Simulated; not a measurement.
# ScCu: one candidate of a structure search, part 3 of 3

Aim: relax a trial structure of ScCu and see where it ends.

DFT PBE, scalar-relativistic, plane waves, PAW. Earlier steps stand in the parts before.

**4. Spin check on a coarse mesh**

Contents of input.yaml:

```yaml
crystal:
  lattice:
    - [0.0, 2.9280539883, 2.9280539883]
    - [2.9280539883, 0.0, 2.9280539883]
    - [2.9280539883, 2.9280539883, 0.0]
  atoms:
    - { symbol: Sc, position: [0.0, 0.0, 0.0], spin: 1.0 }
    - { symbol: Cu, position: [0.25, 0.25, 0.25] }
basis:
  ecutwfc: 420
kpoints:
  mp_grid: { grid: [6, 6, 6] }
hamiltonian:
  xc: pbe
scf:
  occupations: { method: gaussian, width: 0.1 }
  lower_state_search: "off"
output:
  forces: true
  stress: true
  eigenvalues: true
  populations: true
magnetization:
  spin_polarized: true
```

Started as:

```sh
> dft run input.yaml --threads 1 --pin off --max-ram 2560MiB --backend cpu --events-out ev --progress --plain --runs-dir out
```

Output (excerpt; [...] marks lines left out):

```text
[...]
SCF converged after 16 iterations
Magnetization: -0.0000 μB (15.0000 up, 15.0000 down)
Absolute magnetization: 0.0000 μB (∫|ρ↑−ρ↓|, with the PAW one-centre terms)
Spin contamination: 0.0000 ħ² per cell (⟨S²⟩ above its minimum at these occupations)
Per-site moments (μB) at R_I (Å): [(-5.686373268209084e-7, 1.046004769227059), (-2.39539995889004e-7, 1.046004769227059)]
Free energy (F): -8759.763393 eV
[...]
  P = ⅓ Tr σ = 0.0244 GPa (0.244 kbar)
--- Band table (eV; the first three rows and the last of 32) ---
  k-point 0 ↑: bands = ["-105.5902", "-62.9567", "-62.9567", "-62.9567", "-42.4859", "-21.0974", "-21.0974", "-21.0974", "2.1159", "4.1735", "4.1735", "4.1948", "4.1948", "4.1948", "8.0976", "8.0976", "8.0976", "9.6195", "9.6195", "15.7756"]
[...]
--- Löwdin populations: 2 sites ---
  site symbol       q [e]    m [muB]
     0     Sc     10.7762    -0.0000
     1     Cu     18.9590    -0.0000
  spilling = 0.008825 (of n_electrons = 30.000000)
```

Run time: 4.5 s. Hardware: 1 thread of AMD EPYC 7R43 (Zen 3), shared host; peak memory 0.38 GiB.

By site:

```csv
atom,Löwdin electrons
Sc1,10.78
Cu2,18.96
```

The Löwdin counts miss 0.27 of the 30 electrons, which the atomic orbitals do not span, so they are no charges.

The same cell is solved with trial moments on Sc. The largest site moment that stays is 0.00 μB and the cell's total 0.00 μB. The workflow keeps spin only above 0.25 μB on a site, so the next run goes without spin.

**5. Relaxation on the finer mesh**

The end of the coarse run is made exact in the group found at a tolerance of 0.06 Å and reduced to its primitive cell.

Contents of input.yaml:

```yaml
crystal:
  lattice:
    - [0.0, 2.9280539883, 2.9280539883]
    - [2.9280539883, 0.0, 2.9280539883]
    - [2.9280539883, 2.9280539883, 0.0]
  atoms:
    - { symbol: Sc, position: [0.0, 0.0, 0.0] }
    - { symbol: Cu, position: [0.25, 0.25, 0.25] }
basis:
  ecutwfc: 420
kpoints:
  mp_grid: { grid: [16, 16, 16] }
hamiltonian:
  xc: pbe
scf:
  occupations: { method: gaussian, width: 0.1 }
output:
  forces: true
  stress: true
  eigenvalues: true
relax:
  adjacent_minimum: "off"
  f_tol: 0.01
  max_steps: 80
  cell: { stress_tol: 0.05 }
```

Started as:

```sh
> dft run input.yaml --threads 1 --pin off --max-ram 2560MiB --backend cpu --events-out ev --progress --plain --runs-dir out
```

Output (excerpt; [...] marks lines left out):

```text
Warning: RAYON_NUM_THREADS=1 ignored (pool sized by the plan → 1); use --threads N
[...]
[... 4 set-up lines as earlier in the session ...]
[...]
Crystal: 2 atoms, lattice volume = 50.207 Å³
[...]
--- Relaxed structure (1 steps of the walk, 1 accepted, 1 SCFs on fresh bases) ---
  F+E_penalty+E_count = -8759.76563829 eV   max|allowed force component| = 4.973e-17 eV/Å   (the final SCF, on the basis selected at the relaxed cell)
  cell:  # Å, volume = 50.2073 Å³
    - [0.0, 2.9280539883, 2.9280539883]
    - [2.9280539883, 0.0, 2.9280539883]
    - [2.9280539883, 2.9280539883, 0.0]
  atoms:
    - { symbol: Sc, position: [0.0, 0.0, 0.0] }
    - { symbol: Cu, position: [0.25, 0.25, 0.25] }
```

Wall time 19 s (1 thread of AMD EPYC 7R43 (Zen 3), shared host); peak memory 0.51 GiB.

The steps of the relaxation:

| step | energy from step 1 (eV/cell) | largest force component (eV/Å) | pressure (GPa) | volume (Å³) |
| --- | --- | --- | --- | --- |
| 1 | 0.0000 | 0.0000 | 0.00 | 50.21 |
| 2 | 0.0000 | 0.0000 | 0.00 | 50.21 |

Step 1 is the start. Step 2 repeats the geometry before it on a plane-wave basis chosen anew for that cell, so its energy need not be comparable with the rows above.

Lengths and angles in the start's conventional setting:

|  | before | after | change |
| --- | --- | --- | --- |
| a (Å) | 5.856 | 5.856 | 0.0 % |
| b (Å) | 5.856 | 5.856 | 0.0 % |
| c (Å) | 5.856 | 5.856 | 0.0 % |
| volume (Å³/atom) | 25.10 | 25.10 | 0.0 % |
| shortest distance (Å) | 2.536 | 2.536 | 0.0 % |
| space group (0.01 Å) | F-43m | F-43m | same |

Forces and stress were held to the start's 24 operations: a distortion of lower symmetry was not tested.

**6. What came out**

What follows sums up all 3 parts. Changes of volume or cell count from the first structure of part 1.

| quantity | value |
| --- | --- |
| symmetry at the end (tolerance 0.05 Å) | space group F-43m (No. 216) |
| conventional cell | a = 5.856 Å, b = 5.856 Å, c = 5.856 Å, α = 90.00°, β = 90.00°, γ = 90.00° |
| volume | 25.10 Å³/atom |
| energy over the elements | +0.61 eV/atom |
| gap on the mesh | none (metal) |

**Reading.** The space group F-43m (No. 216) is kept, and the volume per atom grows by 43.0 % from the first guess. The formation energy is positive, so the separate elements lie lower. No finished test with a distortion of lower symmetry is shown, so the end may be a saddle point. Other magnetic orders were not searched.
